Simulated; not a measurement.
# Zr3Al2N5: from a guess to a relaxed structure, part 3 of 3

Where does this trial cell of Zr3Al2N5 go when cell and atoms are let free?

DFT PBE, scalar-relativistic, plane waves, PAW.

**4. Spin check on a coarse mesh**

Contents of input.yaml:

```yaml
crystal:
  lattice:
    - [-1.5888322226, 1.5888322226, 10.8643475878]
    - [1.5888322226, -1.5888322226, 10.8643475878]
    - [1.5888322226, 1.5888322226, -10.8643475878]
  atoms:
    - { symbol: Zr, position: [0.0, 0.0, 0.0], spin: 1.0 }
    - { symbol: Zr, position: [0.6035409552, 0.6035409552, 0.0], spin: 1.0 }
    - { symbol: Zr, position: [0.3964590448, 0.3964590448, 0.0], spin: 1.0 }
    - { symbol: Al, position: [0.2052354148, 0.2052354148, 0.0] }
    - { symbol: Al, position: [0.7947645852, 0.7947645852, 0.0] }
    - { symbol: "N", position: [0.1125168625, 0.1125168625, 0.0] }
    - { symbol: "N", position: [0.7066196658, 0.7066196658, 0.0] }
    - { symbol: "N", position: [0.2933803342, 0.2933803342, 0.0] }
    - { symbol: "N", position: [0.8874831375, 0.8874831375, 0.0] }
    - { symbol: "N", position: [0.5, 0.5, 0.0] }
basis:
  ecutwfc: 420
kpoints:
  mp_grid: { grid: [8, 8, 8] }
hamiltonian:
  xc: pbe
scf:
  occupations: { method: gaussian, width: 0.1 }
  lower_state_search: "off"
output:
  forces: true
  stress: true
  eigenvalues: true
  populations: true
magnetization:
  spin_polarized: true
```

Command:

```sh
$ dft run input.yaml --threads 4 --pin off --max-ram 8192MiB --backend cpu --events-out ev --progress --plain --runs-dir out
```

The log of the run, cut to the lines that bear on the results:

```text
[...]
SCF converged after 18 iterations
Magnetization: -0.0000 μB (33.5000 up, 33.5000 down)
Absolute magnetization: 0.0000 μB (∫|ρ↑−ρ↓|, with the PAW one-centre terms)
Spin contamination: 0.0000 ħ² per cell (⟨S²⟩ above its minimum at these occupations)
[...]
Free energy (F): -15560.346988 eV
[...]
E sigma→0 (E₀):  -15560.339861 eV
Entropy (-TS):   -0.014254 eV (-1.425 meV/atom)
Fermi energy:    15.480148 eV
[...]
--- Löwdin populations: 10 sites ---
  site symbol       q [e]    m [muB]
     0     Zr     11.3317    -0.0000
     1     Zr     11.1370    -0.0000
     2     Zr     11.1370    -0.0000
     3     Al      2.0254     0.0000
     4     Al      2.0254     0.0000
     5      N      5.7535    -0.0000
     6      N      5.9136    -0.0000
     7      N      5.9136    -0.0000
     8      N      5.7535    -0.0000
     9      N      5.6584    -0.0000
  spilling = 0.005239 (of n_electrons = 67.000000)
```

It took 21 s on 4 threads of Arm Neoverse V2, shared host; peak memory 0.72 GiB.

By site:

| atom | Löwdin electrons |
| --- | --- |
| Zr1 | 11.33 |
| Zr2 | 11.14 |
| Zr3 | 11.14 |
| Al4 | 2.03 |
| Al5 | 2.03 |
| N6 | 5.75 |
| N7 | 5.91 |
| N8 | 5.91 |
| N9 | 5.75 |
| N10 | 5.66 |

The Löwdin counts miss 0.35 of the 67 electrons, which the atomic orbitals do not span, so they are no charges.

The same cell is solved with trial moments on Zr. The largest site moment that stays is 0.00 μB and the cell's total 0.00 μB. The workflow keeps spin only above 0.25 μB on a site, so the next run goes without spin.

**5. Relaxation on the finer mesh**

The end of the coarse run is made exact in the group found at a tolerance of 0.06 Å and reduced to its primitive cell.

Contents of input.yaml:

```yaml
crystal:
  lattice:
    - [-1.5888322226, 1.5888322226, 10.8643475878]
    - [1.5888322226, -1.5888322226, 10.8643475878]
    - [1.5888322226, 1.5888322226, -10.8643475878]
  atoms:
    - { symbol: Zr, position: [0.0, 0.0, 0.0] }
    - { symbol: Zr, position: [0.6035409552, 0.6035409552, 0.0] }
    - { symbol: Zr, position: [0.3964590448, 0.3964590448, 0.0] }
    - { symbol: Al, position: [0.2052354148, 0.2052354148, 0.0] }
    - { symbol: Al, position: [0.7947645852, 0.7947645852, 0.0] }
    - { symbol: "N", position: [0.1125168625, 0.1125168625, 0.0] }
    - { symbol: "N", position: [0.7066196658, 0.7066196658, 0.0] }
    - { symbol: "N", position: [0.2933803342, 0.2933803342, 0.0] }
    - { symbol: "N", position: [0.8874831375, 0.8874831375, 0.0] }
    - { symbol: "N", position: [0.5, 0.5, 0.0] }
basis:
  ecutwfc: 420
kpoints:
  mp_grid: { grid: [16, 16, 16] }
hamiltonian:
  xc: pbe
scf:
  occupations: { method: gaussian, width: 0.1 }
output:
  forces: true
  stress: true
  eigenvalues: true
relax:
  adjacent_minimum: "off"
  f_tol: 0.01
  max_steps: 80
  cell: { stress_tol: 0.05 }
```

Command:

```sh
$ dft run input.yaml --threads 4 --pin off --max-ram 8192MiB --backend cpu --events-out ev --progress --plain --runs-dir out
```

The log of the run:

```text
Warning: RAYON_NUM_THREADS=4 ignored (pool sized by the plan → 4); use --threads N
basis.fft_grid_basis auto: the FFT boxes are laid along the combinations [[1, 0, 1], [0, 1, 1], [0, 0, 1]] of the cell's own vectors, 3.178, 3.178 and 11.094 Å long. The dense box has 24×24×75 points. Along the cell's own vectors, as sized, it would have 75×75×75, 9.77 times as many. Of the 16 symmetry operations that the crystal satisfies within crystal.symmetry.tolerance (time reversal apart; of a slab, those that keep its plane) the dense box along the cell's own vectors carries 16, and the one as laid loses 12 of those. basis.fft_grid_basis: typed keeps the cell's own vectors: state it where this run's energies or levels are differenced outside the engine with another run's, or held beside a run that keeps those vectors.
Engine: dft, aarch64-unknown-linux-gnu
Pseudopotentials: kind: paw
Pseudopotential: Zr, paw, valence charge 12, recommended cutoff 420 eV (normal), Zr.paw
Pseudopotential: Al, paw, valence charge 3, recommended cutoff 420 eV (normal), Al.paw
Pseudopotential: N, paw, valence charge 5, recommended cutoff 420 eV (normal), N.paw
Functional definition: PBE
  parameter kappa = 0.804
  parameter beta = 0.06672455060314922
  exchange = pbe_x(kappa = kappa, mu = beta*pi^2/3)
  correlation = pbe_c(beta = beta)
Crystal: 10 atoms, lattice volume = 109.703 Å³
Basis set: ecut = 420 eV, 2129 PW (Γ), FFT grids on a1+a3, a2+a3, a3, exchange–correlation on 48×48×150 points (8 copies of the dense FFT grid, shifted against one another)
Bands: 44, of which v1, the nominal top of the filled ones, is band 34 counted from 1 (33 counted from 0)
Symmetry: 16 space group operations
Space group: I4/mmm (ITA 139), of the structure as read, at distance tolerance 4.8e-5 Å
k-points: 349 of 4096
Non-local potential: Zr, projectors of the file, l = 0: 3, l = 1: 2, l = 2: 2, l = 3: 2
Non-local potential: Al, projectors of the file, l = 0: 2, l = 1: 2, l = 2: 1
Non-local potential: N, projectors of the file, l = 0: 2, l = 1: 2, l = 2: 1
PAW form: soft (Blöchl's): semilocal exchange-correlation on the pseudo side does not see the compensation charge
PAW one-centre angular grid: Zr, 590 points (default); XC on 64 Gauss nodes
PAW one-centre angular grid: Al, 110 points (default); XC on 64 Gauss nodes
PAW one-centre angular grid: N, 110 points (default); XC on 64 Gauss nodes
Initial density: superposition of atomic densities (neutral atoms: chi_scale 0, normalization atom), corrected by the library's trained network
Initial wavefunctions: pseudopotential atomic-orbital guess
Functional: x = pbe(κ = 0.804, μ = 0.2195149727645171), c = pbe(β = 0.06672455060314922)
SCF iter   1: F=—  HF=-15560.397899 eV  |F-HF|=—  |Δ(HF+E_count)|=         —  Δρ=5.02e-3  dr2=2.24e-1  ethr=1.77e-3  ⟨swp⟩=6.2  Hψ=64305  notcnv=0  defer=27
preconditioner: auto → Kerker (q_TF=auto, 2.513 Å⁻¹)  [metal: Δε(μ)=0.007 eV  Ē_g=9.940 eV  σ=0.100 eV  W_gap=0.04  n_scr=32 (ndim 8)  ℏωp=23.2 eV  f_vac=0.000  D(μ)=1.60/eV (n_scr^D=4)]
SCF iter   2: F=—  HF=-15560.385082 eV  |F-HF|=—  |Δ(HF+E_count)|=   1.28e-2  Δρ=2.58e-3  dr2=1.18e-1  ethr=3.34e-4  ⟨swp⟩=1.0  Hψ=18148  notcnv=0  defer=38
SCF iter   3: F=—  HF=-15560.374557 eV  |F-HF|=—  |Δ(HF+E_count)|=   1.05e-2  Δρ=1.75e-3  dr2=4.06e-2  ethr=1.76e-4  ⟨swp⟩=1.2  Hψ=14249  notcnv=0  defer=38
SCF iter   4: F=—  HF=-15560.368769 eV  |F-HF|=—  |Δ(HF+E_count)|=   5.79e-3  Δρ=1.02e-3  dr2=3.84e-3  ethr=6.07e-5  ⟨swp⟩=2.0  Hψ=16846  notcnv=0  defer=38
SCF iter   5: F=—  HF=-15560.368215 eV  |F-HF|=—  |Δ(HF+E_count)|=   5.54e-4  Δρ=5.42e-4  dr2=3.34e-4  ethr=5.73e-6  ⟨swp⟩=2.1  Hψ=21886  notcnv=0  defer=469
SCF iter   6: F=—  HF=-15560.368173 eV  |F-HF|=—  |Δ(HF+E_count)|=   4.16e-5  Δρ=1.62e-4  dr2=3.25e-5  ethr=4.98e-7  ⟨swp⟩=2.0  Hψ=21805  notcnv=0  defer=551
SCF iter   7: F=—  HF=-15560.368372 eV  |F-HF|=—  |Δ(HF+E_count)|=   1.99e-4  Δρ=5.01e-5  dr2=2.17e-6  ethr=4.85e-8  ⟨swp⟩=2.0  Hψ=21330  notcnv=0  defer=694
SCF iter   8: F=—  HF=-15560.368372 eV  |F-HF|=—  |Δ(HF+E_count)|=   3.72e-8  Δρ=2.17e-5  dr2=6.70e-7  ethr=3.24e-9  ⟨swp⟩=2.0  Hψ=21639  notcnv=0  defer=694
SCF iter   9: F=-15560.368372 eV  HF=-15560.368372 eV  |F-HF|=1.96e-8  |Δ(HF+E_count)|=   1.04e-7  Δρ=6.35e-6  dr2=3.90e-8  ethr=1.49e-10  ⟨swp⟩=9.5  Hψ=70467  notcnv=0
SCF 1 converged in 9 iterations: F = -15560.368372 eV  dr2 = 3.90e-8
relax step   1: F+E_penalty+E_count = -15560.36837223 eV  Δ(F+E_penalty+E_count) = +0.000e0 eV  max|allowed force component| = 2.747e-2 eV/Å  Δτ_max = 0.0000 Å  P = -0.371 GPa  Ω = 109.703 Å³  (9 SCF iters, dr2 threshold 1.00e-7 eV, accepted)
Crystal: 10 atoms, lattice volume = 109.499 Å³
Initial density: handed on by an earlier stage of this run
Initial wavefunctions: those handed on with the density
iter 1 solved again at ethr=7.14e-7 eV; its pass at ethr=3.10e-3 eV (dr2=4.78e-4 eV) is discarded
SCF iter   1: F=—  HF=-15560.368953 eV  |F-HF|=—  |Δ(HF+E_count)|=         —  Δρ=3.48e-4  dr2=4.64e-4  ethr=7.14e-7  ⟨swp⟩=1.0  Hψ=57365  notcnv=0
preconditioner: auto → Kerker (q_TF=auto, 2.514 Å⁻¹)  [metal: Δε(μ)=0.009 eV  Ē_g=10.027 eV  σ=0.100 eV  W_gap=0.05  n_scr=32 (ndim 8)  ℏωp=23.3 eV  f_vac=0.000  D(μ)=1.76/eV (n_scr^D=4)]
SCF iter   2: F=—  HF=-15560.368911 eV  |F-HF|=—  |Δ(HF+E_count)|=   4.14e-5  Δρ=1.25e-4  dr2=2.18e-4  ethr=6.92e-7  ⟨swp⟩=1.3  Hψ=15499  notcnv=0
SCF iter   3: F=—  HF=-15560.369125 eV  |F-HF|=—  |Δ(HF+E_count)|=   2.13e-4  Δρ=8.09e-5  dr2=1.15e-4  ethr=3.25e-7  ⟨swp⟩=1.0  Hψ=15356  notcnv=0
SCF iter   4: F=—  HF=-15560.369109 eV  |F-HF|=—  |Δ(HF+E_count)|=   1.56e-5  Δρ=5.61e-5  dr2=1.15e-5  ethr=1.72e-7  ⟨swp⟩=2.0  Hψ=16943  notcnv=0
SCF iter   5: F=—  HF=-15560.369107 eV  |F-HF|=—  |Δ(HF+E_count)|=   2.08e-6  Δρ=2.47e-5  dr2=1.67e-6  ethr=1.71e-8  ⟨swp⟩=2.0  Hψ=20411  notcnv=0
SCF iter   6: F=-15560.369107 eV  HF=-15560.369107 eV  |F-HF|=6.92e-8  |Δ(HF+E_count)|=   2.74e-7  Δρ=1.06e-5  dr2=1.03e-7  ethr=6.69e-10  ⟨swp⟩=6.0  Hψ=57858  notcnv=0
SCF 2 converged in 6 iterations: F = -15560.369107 eV  dr2 = 1.03e-7
relax step   2: F+E_penalty+E_count = -15560.36910665 eV  Δ(F+E_penalty+E_count) = -7.344e-4 eV  max|allowed force component| = 2.054e-2 eV/Å  Δτ_max = 0.0014 Å  P = +0.076 GPa  Ω = 109.499 Å³  energy of the carried Pulay correction = +5.373e-4 eV  (6 SCF iters, dr2 threshold 4.48e-7 eV, accepted)
Crystal: 10 atoms, lattice volume = 109.535 Å³
iter 1 solved again at ethr=4.07e-8 eV; its pass at ethr=3.10e-3 eV (dr2=2.73e-5 eV) is discarded
SCF iter   1: F=—  HF=-15560.368830 eV  |F-HF|=—  |Δ(HF+E_count)|=         —  Δρ=9.07e-5  dr2=2.74e-5  ethr=4.07e-8  ⟨swp⟩=1.2  Hψ=57456  notcnv=0
preconditioner: auto → Kerker (q_TF=auto, 2.514 Å⁻¹)  [metal: Δε(μ)=0.008 eV  Ē_g=10.026 eV  σ=0.100 eV  W_gap=0.04  n_scr=32 (ndim 8)  ℏωp=23.3 eV  f_vac=0.000  D(μ)=1.77/eV (n_scr^D=4)]
SCF iter   2: F=—  HF=-15560.369051 eV  |F-HF|=—  |Δ(HF+E_count)|=   2.21e-4  Δρ=4.74e-5  dr2=1.28e-5  ethr=4.07e-8  ⟨swp⟩=2.1  Hψ=20734  notcnv=0
SCF iter   3: F=—  HF=-15560.369049 eV  |F-HF|=—  |Δ(HF+E_count)|=   2.14e-6  Δρ=2.63e-5  dr2=3.89e-6  ethr=1.90e-8  ⟨swp⟩=1.6  Hψ=16431  notcnv=0
SCF iter   4: F=—  HF=-15560.369049 eV  |F-HF|=—  |Δ(HF+E_count)|=   4.61e-7  Δρ=1.06e-5  dr2=8.85e-7  ethr=5.80e-9  ⟨swp⟩=2.2  Hψ=19018  notcnv=0
SCF iter   5: F=—  HF=-15560.369049 eV  |F-HF|=—  |Δ(HF+E_count)|=   1.39e-7  Δρ=7.15e-6  dr2=1.09e-7  ethr=1.32e-9  ⟨swp⟩=2.1  Hψ=17955  notcnv=0
SCF iter   6: F=-15560.369049 eV  HF=-15560.369049 eV  |F-HF|=1.10e-8  |Δ(HF+E_count)|=   1.71e-8  Δρ=2.82e-6  dr2=1.55e-8  ethr=3.93e-11  ⟨swp⟩=3.0  Hψ=53106  notcnv=0
the search or the solves at the SCF's close seem to have found levels that the self-consistency loop had missed (the run counts 1). By its estimate they hold under 1e-12 electrons; where the run keeps them, the occupations were computed again with them
SCF 3 converged in 6 iterations: F = -15560.369049 eV  dr2 = 1.55e-8
relax step   3: F+E_penalty+E_count = -15560.36904859 eV  Δ(F+E_penalty+E_count) = +5.806e-5 eV  max|allowed force component| = 8.346e-3 eV/Å  Δτ_max = 0.0011 Å  P = -0.003 GPa  Ω = 109.535 Å³  energy of the carried Pulay correction = +4.425e-4 eV  (6 SCF iters, dr2 threshold 2.64e-8 eV, accepted)
Initial wavefunctions: pseudopotential atomic-orbital guess (no wavefunctions were taken with the density)
iter 1 solved again at ethr=3.42e-8 eV; its pass at ethr=3.10e-3 eV (dr2=2.29e-5 eV) is discarded
SCF iter   1: F=—  HF=-15560.368420 eV  |F-HF|=—  |Δ(HF+E_count)|=         —  Δρ=1.20e-5  dr2=7.33e-8  ethr=3.42e-8  ⟨swp⟩=3.2  Hψ=108568  notcnv=0
preconditioner: auto → Kerker (q_TF=auto, 2.514 Å⁻¹)  [metal: Δε(μ)=0.008 eV  Ē_g=10.026 eV  σ=0.100 eV  W_gap=0.05  n_scr=32 (ndim 8)  ℏωp=23.3 eV  f_vac=0.000  D(μ)=1.76/eV (n_scr^D=4)]
SCF iter   2: F=—  HF=-15560.368643 eV  |F-HF|=—  |Δ(HF+E_count)|=   2.23e-4  Δρ=6.96e-6  dr2=2.60e-8  ethr=1.09e-10  ⟨swp⟩=3.0  Hψ=32124  notcnv=0
SCF iter   3: F=—  HF=-15560.368643 eV  |F-HF|=—  |Δ(HF+E_count)|=   5.71e-9  Δρ=4.91e-6  dr2=1.44e-8  ethr=3.88e-11  ⟨swp⟩=1.0  Hψ=15356  notcnv=0
SCF iter   4: F=—  HF=-15560.368643 eV  |F-HF|=—  |Δ(HF+E_count)|=   5.93e-9  Δρ=1.08e-6  dr2=2.65e-9  ethr=2.15e-11  ⟨swp⟩=2.0  Hψ=20427  notcnv=0
SCF iter   5: F=—  HF=-15560.368643 eV  |F-HF|=—  |Δ(HF+E_count)|=  6.53e-10  Δρ=7.83e-7  dr2=9.65e-10  ethr=3.95e-12  ⟨swp⟩=2.0  Hψ=21046  notcnv=0
SCF iter   6: F=—  HF=-15560.368643 eV  |F-HF|=—  |Δ(HF+E_count)|=  6.91e-11  Δρ=5.70e-7  dr2=3.55e-10  ethr=1.44e-12  ⟨swp⟩=2.0  Hψ=18079  notcnv=0
SCF iter   7: F=—  HF=-15560.368643 eV  |F-HF|=—  |Δ(HF+E_count)|=  3.64e-12  Δρ=4.12e-7  dr2=1.55e-10  ethr=1.00e-12  ⟨swp⟩=1.0  Hψ=15356  notcnv=0
SCF iter   8: F=-15560.368643 eV  HF=-15560.368643 eV  |F-HF|=9.09e-12  |Δ(HF+E_count)|=  7.28e-12  Δρ=2.49e-7  dr2=4.96e-11  ethr=1.00e-12  ⟨swp⟩=4.2  Hψ=43621  notcnv=0
SCF 4 converged in 8 iterations: F = -15560.368643 eV  dr2 = 4.96e-11
relax step   4: F+E_penalty+E_count = -15560.36864281 eV  Δ(F+E_penalty+E_count) = +4.058e-4 eV  max|allowed force component| = 8.352e-3 eV/Å  Δτ_max = 0.0000 Å  P = -0.009 GPa  Ω = 109.535 Å³  stress off target by 2.63e-2 GPa  SCF on the basis re-selected at this cell (its energy is not comparable with the rows above)  (8 SCF iters)
basis re-selected at this cell: Δ(F+E_penalty+E_count) = +4.058e-4 eV, ΔP = -0.006 GPa vs the last step (what re-selecting the basis moved, of the pressure what is left beyond the Pulay correction that the steps carried, after the strain that the cell walked since its last selection, with what the two solves' SCF thresholds leave and, on support functions, any second-order correction that the steps lacked; it is no measure of the basis error at this ecutwfc). This SCF's stress stands 2.63e-2 GPa from its target on what of the cell is left free (relax.cell.stress_tol is 5.00e-2 GPa) and its largest allowed force component is 8.35e-3 eV/Å (relax.f_tol is 1.00e-2 eV/Å): within both
SCF converged after 8 iterations
Free energy (F): -15560.368643 eV
Harris-Foulkes:  -15560.368643 eV  (|F-HF|=9.09e-12)
Internal energy: -15560.359822 eV  (E = F + TS)
E sigma→0 (E₀):  -15560.364233 eV
Entropy (-TS):   -0.008821 eV (-0.882 meV/atom)
Fermi energy:    15.579652 eV
--- Per-component energies (eV) ---
  E_band       = -60.552249
  E_kinetic    = 1722.034538
  E_local      = -3514.069312  (includes V_loc(G=0)·N_el)
  E_nonlocal   = 476.987609
  E_hartree    = 1311.735853
  E_xc         = -877.055445
  E_vxc        = -1029.301409  (∫ρ·V_xc dr)
  E_paw        = -10429.787949  (= ΣΔE_a)
  E_vpaw       = -339.676083  (= ΣTr[D̂ρ^β])
  E_aug_tail   = 0.000543  (compensation charges beyond the density's cutoff)
  E_ewald      = -4250.205659
  E_smearing   = -0.008821  (= −TS)
  E_closure    = 0.000000  (closes the sum)
  Σ components = -15560.368643   (vs F -15560.368643, Δ=0.00e0)
--- Forces (eV/Å), atoms counted from 1 ---
  atom   1  Zr     0.00000000     0.00000000     0.00000000
  atom   2  Zr    -0.00000000    -0.00000000     0.00376121
  atom   3  Zr     0.00000000     0.00000000    -0.00376121
  atom   4  Al     0.00000000     0.00000000    -0.00769881
  atom   5  Al     0.00000000     0.00000000     0.00769881
  atom   6  N      0.00000000     0.00000000     0.00835209
  atom   7  N      0.00000000     0.00000000    -0.00156674
  atom   8  N      0.00000000     0.00000000     0.00156674
  atom   9  N      0.00000000     0.00000000    -0.00835209
  atom  10  N      0.00000000     0.00000000     0.00000000
  max |Σ_I F_I| component: 1.82e-17 eV/Å
--- Stress (GPa, compression-positive) ---
       -0.000571       0.000000      -0.000000
        0.000000      -0.000571       0.000000
        0.000000       0.000000      -0.026323
  P = ⅓ Tr σ = -0.0092 GPa (-0.092 kbar)
--- Band table (eV; the first three rows and the last of 349) ---
  k-point 0: bands = ["-33.9453", "-33.8949", "-33.7560", "-12.4679", "-12.2016", "-11.8710", "-11.8710", "-11.7514", "-11.7514", "-11.7033", "-11.5663", "-11.5663", "-1.7347", "-0.6312", "-0.4661", "-0.3032", "0.9372", "8.6793", "9.4315", "10.0513", "10.3091", "11.1588", "11.1588", "12.0403", "12.0403", "12.1856", "12.3607", "12.3607", "12.7141", "12.7141", "12.8886", "13.1712", "13.5218", "13.5218", "14.4180", "15.8281", "15.8281", "16.9265", "17.5337", "17.9782", "18.1774", "18.4313", "18.4345", "18.4345"]
  k-point 1: bands = ["-33.9379", "-33.8902", "-33.7540", "-12.4547", "-12.2289", "-11.8971", "-11.8710", "-11.8436", "-11.7736", "-11.6459", "-11.6010", "-11.5850", "-1.6487", "-0.5331", "-0.3618", "-0.2129", "0.9588", "8.7048", "9.2022", "9.9871", "10.1021", "10.9183", "11.3520", "11.6154", "11.6912", "11.8292", "11.9976", "12.1613", "12.3004", "12.8508", "13.0610", "13.1419", "13.4732", "13.8207", "14.8381", "15.6622", "16.0922", "17.0558", "17.8421", "18.1254", "18.3309", "18.5330", "18.6518", "19.0088"]
  k-point 2: bands = ["-33.9169", "-33.8769", "-33.7482", "-12.4202", "-12.2919", "-11.9707", "-11.9670", "-11.9002", "-11.8365", "-11.6725", "-11.6381", "-11.6126", "-1.4062", "-0.2770", "-0.0907", "0.0164", "1.0095", "8.7527", "8.7957", "9.6786", "9.8095", "10.3736", "10.7425", "11.0287", "11.1295", "11.1768", "11.4023", "11.7773", "11.8789", "12.7455", "12.7460", "13.0597", "14.2771", "14.7184", "15.3722", "15.7693", "16.7590", "17.4030", "18.0707", "18.1931", "18.4035", "18.9860", "19.2652", "19.5301"]
  k-point 348: bands = ["-33.9453", "-33.8949", "-33.7560", "-12.4686", "-12.2002", "-11.8710", "-11.8710", "-11.7514", "-11.7514", "-11.7041", "-11.5663", "-11.5663", "-1.6597", "-0.9322", "-0.3476", "-0.1923", "0.9467", "8.7182", "8.9760", "9.9625", "11.1407", "11.1407", "11.5956", "11.9230", "12.1524", "12.1524", "12.1830", "12.2551", "12.2551", "12.8332", "12.8332", "13.1819", "13.3403", "13.3403", "14.4042", "16.0143", "16.0143", "17.5340", "17.7269", "17.8314", "18.1764", "18.1960", "18.1960", "18.2513"]
--- Relaxed structure (3 steps of the walk, 3 accepted, 1 SCFs on fresh bases) ---
  F+E_penalty+E_count = -15560.36864281 eV   max|allowed force component| = 8.352e-3 eV/Å   (the final SCF, on the basis selected at the relaxed cell)
  cell:  # Å, volume = 109.5347 Å³
    - [-1.5880501528119118, 1.5880501528119118, 10.858338318475472]
    - [1.5880501528119118, -1.5880501528119118, 10.858338318475472]
    - [1.5880501528119118, 1.5880501528119118, -10.858338318475472]
  atoms:
    - { symbol: Zr, position: [-4.971778596357487e-37, 8.073221435037632e-36, 7.576043575401884e-36] }
    - { symbol: Zr, position: [0.603534107246672, 0.603534107246672, 1.4030677877134418e-36] }
    - { symbol: Zr, position: [0.396465892753328, 0.396465892753328, -1.088211821555363e-36] }
    - { symbol: Al, position: [0.20518326236319062, 0.20518326236319062, 4.724204782865713e-36] }
    - { symbol: Al, position: [0.7948167376368094, 0.7948167376368094, 1.3938881717468804e-35] }
    - { symbol: N, position: [0.11250433348092853, 0.11250433348092853, 1.4462494674629624e-35] }
    - { symbol: N, position: [0.7066324863501515, 0.7066324863501515, -1.250712732315502e-35] }
    - { symbol: N, position: [0.2933675136498485, 0.2933675136498485, -1.9731328948741868e-35] }
    - { symbol: N, position: [0.8874956665190714, 0.8874956665190714, 1.8050546486986463e-35] }
    - { symbol: N, position: [0.5, 0.5, 1.1876620388778828e-35] }
```

Run time: 2 min. Hardware: 4 threads of Arm Neoverse V2, shared host; peak memory 1.4 GiB.

Relaxation path:

| step | energy from step 1 (eV/cell) | largest force component (eV/Å) | pressure (GPa) | volume (Å³) |
| --- | --- | --- | --- | --- |
| 1 | 0.0000 | 0.0275 | -0.37 | 109.70 |
| 2 | -0.0007 | 0.0205 | 0.08 | 109.50 |
| 3 | -0.0007 | 0.0083 | 0.00 | 109.53 |
| 4 | -0.0003 | 0.0084 | -0.01 | 109.53 |

Step 1 is the start. Step 4 repeats the geometry before it on a plane-wave basis chosen anew for that cell, so its energy need not be comparable with the rows above.

Lengths and angles in the start's conventional setting:

|  | before | after | change |
| --- | --- | --- | --- |
| a (Å) | 3.178 | 3.176 | 0.0 % |
| b (Å) | 3.178 | 3.176 | 0.0 % |
| c (Å) | 21.729 | 21.717 | -0.1 % |
| volume (Å³/atom) | 10.97 | 10.95 | -0.2 % |
| shortest distance (Å) | 1.915 | 1.915 | 0.0 % |
| space group (0.01 Å) | I4/mmm | I4/mmm | same |

Forces and stress were held to the start's 16 operations: a distortion of lower symmetry was not tested.

**6. Outcome**

The summary covers parts 1 to 3. Changes of volume or cell count from the first structure of part 1.

```
                                                              quantity                                                                       value
                                symmetry at the end (tolerance 0.05 Å)                                                space group I4/mmm (No. 139)
                                                     conventional cell  a = 3.176 Å, b = 3.176 Å, c = 21.717 Å, α = 90.00°, β = 90.00°, γ = 90.00°
                                                                volume                                                               10.95 Å³/atom
energy over the elements (uncorrected; H, N, O, F and Cl as molecules)                                                               -1.38 eV/atom
                                                       gap on the mesh                                                                none (metal)
```

In words: The space group I4/mmm (No. 139) is kept, and the volume per atom shrinks by 17.9 % from the first guess. It lies below the elements, which doesn't yet make it stable: competing phases were not computed in this session. No finished test with a distortion of lower symmetry is shown, so the end may be a saddle point. A spin-polarised run here lost its starting moments, which speaks against magnetism, though one start doesn't rule it out. Other magnetic orders were not searched.
